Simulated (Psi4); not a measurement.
# SnH2F2 (SMILES [F][SnH2][F]): DLPNO-MP2/def2-SVP (density fitting, core potential, density fitting for correlation, pno convergence tight, sweep point 3)

Aim: the energy change on altering one bond length of SnH2F2 at DLPNO-MP2/def2-SVP (density fitting, core potential, density fitting for correlation, pno convergence tight, sweep point 3), from 2 runs. 

The results are computed with Psi4 1.11.

### Step 1. The system as given

The species is SnH2F2 (5 atoms), meant as a singlet with charge 0. As SMILES, `[F][SnH2][F]`. The shape is that of a PBE0-D4/def2-TZVP optimisation.

Bond lengths: F1–Sn2 1.909 Å, Sn2–F3 1.909 Å, Sn2–H4 1.692 Å, Sn2–H5 1.692 Å. Angles: F1–Sn2–F3 103.3°, F1–Sn2–H4 107.1°, F1–Sn2–H5 107.1°, F3–Sn2–H4 107.1°, F3–Sn2–H5 107.1°, H4–Sn2–H5 123.6°.

### Step 2. The energy at DLPNO-MP2/def2-SVP (density fitting, core potential, density fitting for correlation, pno convergence tight, sweep point 3)

input.inp

```
memory 1600 mb

molecule {
  0 1
  F     -0.64912092    -0.67330942     3.29076907
  Sn     0.24358570    -0.13832795    -0.16289439
  F     -2.32663080     2.09891881    -1.34624089
  H     -0.16516206    -2.92359529    -1.68015550
  H      2.99181440     1.49685206    -0.17952398
  units au
  symmetry c1
}

set globals {
  basis def2-SVP
  reference rhf
  puream true
  scf_type df
  num_frozen_docc 6
  pno_convergence tight
}

energy_value, wavefunction = energy('dlpno-mp2', return_wfn=True)
```

Command:

```console
psi4 -i input.inp -o input.out -n 1
```

input.out:

```text
[...]
    !!!  WARNING: ECP capability is in beta. Please check occupations closely.  !!!
[...]
  Running in c1 symmetry.
[...]
  Nuclear repulsion =  144.609737176078340
[...]
  Multiplicity = 1
[...]
  Nalpha       = 21
  Nbeta        = 21
[...]
    Number of basis functions: 64
[...]
   @DF-RHF iter   1:  -413.15783845695171   -2.40685e+00   8.22193e-03 ADIIS/DIIS
[...]
    Orbital Energies [Eh]
    ---------------------
    Doubly Occupied:
       1A    -26.239195     2A    -26.239178     3A     -5.929901
       4A     -4.122099     5A     -4.120970     6A     -4.118221
       7A     -1.518051     8A     -1.509888     9A     -1.388146
      10A     -1.387181    11A     -1.383951    12A     -1.376339
      13A     -1.361749    14A     -0.728635    15A     -0.625111
      16A     -0.621325    17A     -0.621276    18A     -0.603862
      19A     -0.590709    20A     -0.550272    21A     -0.490880
[...]
  @DF-RHF Final Energy:  -413.25619537156939
   => Energetics <=
    Nuclear Repulsion Energy =            144.6097371760783403
    One-Electron Energy =                -944.6779877001970362
    Two-Electron Energy =                 386.8120551525492488
    Total Energy =                       -413.2561953715693903
[...]
 Multipole Moments:
 ------------------------------------------------------------------------------------
     Multipole            Electronic (a.u.)      Nuclear  (a.u.)        Total (a.u.)
 ------------------------------------------------------------------------------------
 L = 1.  Multiply by 2.5417464519 to convert [e a0] to [Debye]
 Dipole X            :         13.3645645          -12.1669827            1.1975818
 Dipole Y            :         -6.5695301            5.9808578           -0.5886723
 Dipole Z            :         -8.7617491            7.9766790           -0.7850702
 Magnitude           :                                                    1.5482482
[...]
  @LMP2 iter   5:  -0.489755749157 -6.617e-08  9.632e-07
[...]
```

Run time: 4.5 s. Hardware: 1 thread of Intel Xeon Platinum 8375C at 2.90GHz (Ice Lake), shared host; peak memory 0.26 GiB.

### Step 3. The distorted shape

input.dat

```
memory 1600 mb

molecule {
  F      0.63593441    -1.79188744     3.88241776
  Sn     1.52864104    -1.25690598     0.42875429
  F     -2.32663080     2.09891881    -1.34624089
  H      1.11989328    -4.04217331    -1.08850681
  H      4.27686974     0.37827404     0.41212470
  units bohr
  symmetry c1
}

set globals {
  basis           def2-SVP
  puream          true
  scf_type        df
  num_frozen_docc 6
  pno_convergence tight
}

e_tot = energy('dlpno-mp2')
print_variables()
```

Command:

```console
psi4 -n 1 input.dat output.dat
```

output.dat:

```text
[...]
    !!!  WARNING: ECP capability is in beta. Please check occupations closely.  !!!
[...]
  Running in c1 symmetry.
[...]
  Nuclear repulsion =  122.577260793564051
[...]
  Multiplicity = 1
[...]
  Nalpha       = 21
  Nbeta        = 21
[...]
    Number of basis functions: 64
[...]
   @DF-RHF iter   1:  -412.97035521895089   -2.35975e+00   9.15976e-03 DIIS/ADIIS
[...]
    Orbital Energies [Eh]
    ---------------------
    Doubly Occupied:
       1A    -26.280700     2A    -26.109274     3A     -5.990679
       4A     -4.183305     5A     -4.180011     6A     -4.176748
       7A     -1.555532     8A     -1.448849     9A     -1.445798
      10A     -1.443575    11A     -1.440924    12A     -1.422438
      13A     -1.316375    14A     -0.747308    15A     -0.653508
      16A     -0.644730    17A     -0.613841    18A     -0.538784
      19A     -0.460159    20A     -0.459526    21A     -0.419260
[...]
  @DF-RHF Final Energy:  -413.12058188830736
   => Energetics <=
    Nuclear Repulsion Energy =            122.5772607935640508
    One-Electron Energy =                -900.3330414381035780
    Two-Electron Energy =                 364.6351987562321710
    Total Energy =                       -413.1205818883073562
[...]
 Multipole Moments:
 ------------------------------------------------------------------------------------
     Multipole            Electronic (a.u.)      Nuclear  (a.u.)        Total (a.u.)
 ------------------------------------------------------------------------------------
 L = 1.  Multiply by 2.5417464519 to convert [e a0] to [Debye]
 Dipole X            :         19.8537049          -17.3203858            2.5333191
 Dipole Y            :        -12.2100841           10.4666440           -1.7434401
 Dipole Z            :         -5.7974823            5.6040153           -0.1934669
 Magnitude           :                                                    3.0813501
[...]
  @LMP2 iter   6:  -0.502489467747 -7.150e-08  7.366e-07
[...]
```

Run time: 3.6 s. Hardware: 1 thread of Intel Xeon Platinum 8375C at 2.90GHz (Ice Lake), shared host; peak memory 0.26 GiB.

### Step 4. Results

Level: DLPNO-MP2/def2-SVP (density fitting, core potential, density fitting for correlation, pno convergence tight, sweep point 3), 6 core orbitals frozen.

| quantity | value |
| --- | --- |
| first shape: total energy | -413.74595 Eh |
| first shape: HOMO energy (Hartree–Fock orbitals) | -13.36 eV |
| first shape: LUMO energy (Hartree–Fock orbitals) | 2.53 eV |
| first shape: HOMO–LUMO gap (Hartree–Fock orbitals) | 15.89 eV |
| first shape: correlation energy (6 core orbitals frozen) | -489.8 mEh |
| distorted shape: total energy | -413.62307 Eh |
| distorted shape: HOMO energy (Hartree–Fock orbitals) | -11.41 eV |
| distorted shape: LUMO energy (Hartree–Fock orbitals) | -0.61 eV |
| distorted shape: HOMO–LUMO gap (Hartree–Fock orbitals) | 10.80 eV |
| distorted shape: correlation energy (6 core orbitals frozen) | -502.5 mEh |
| energy change with the Sn2–F3 bond stretched from 1.909 to 2.863 Å | 3.344 eV |

**Reading.** With the Sn2–F3 bond stretched from 1.909 to 2.863 Å the energy rises by 3.34 eV (323 kJ/mol). The first shape isn't relaxed at this level, so the change isn't measured from a minimum.
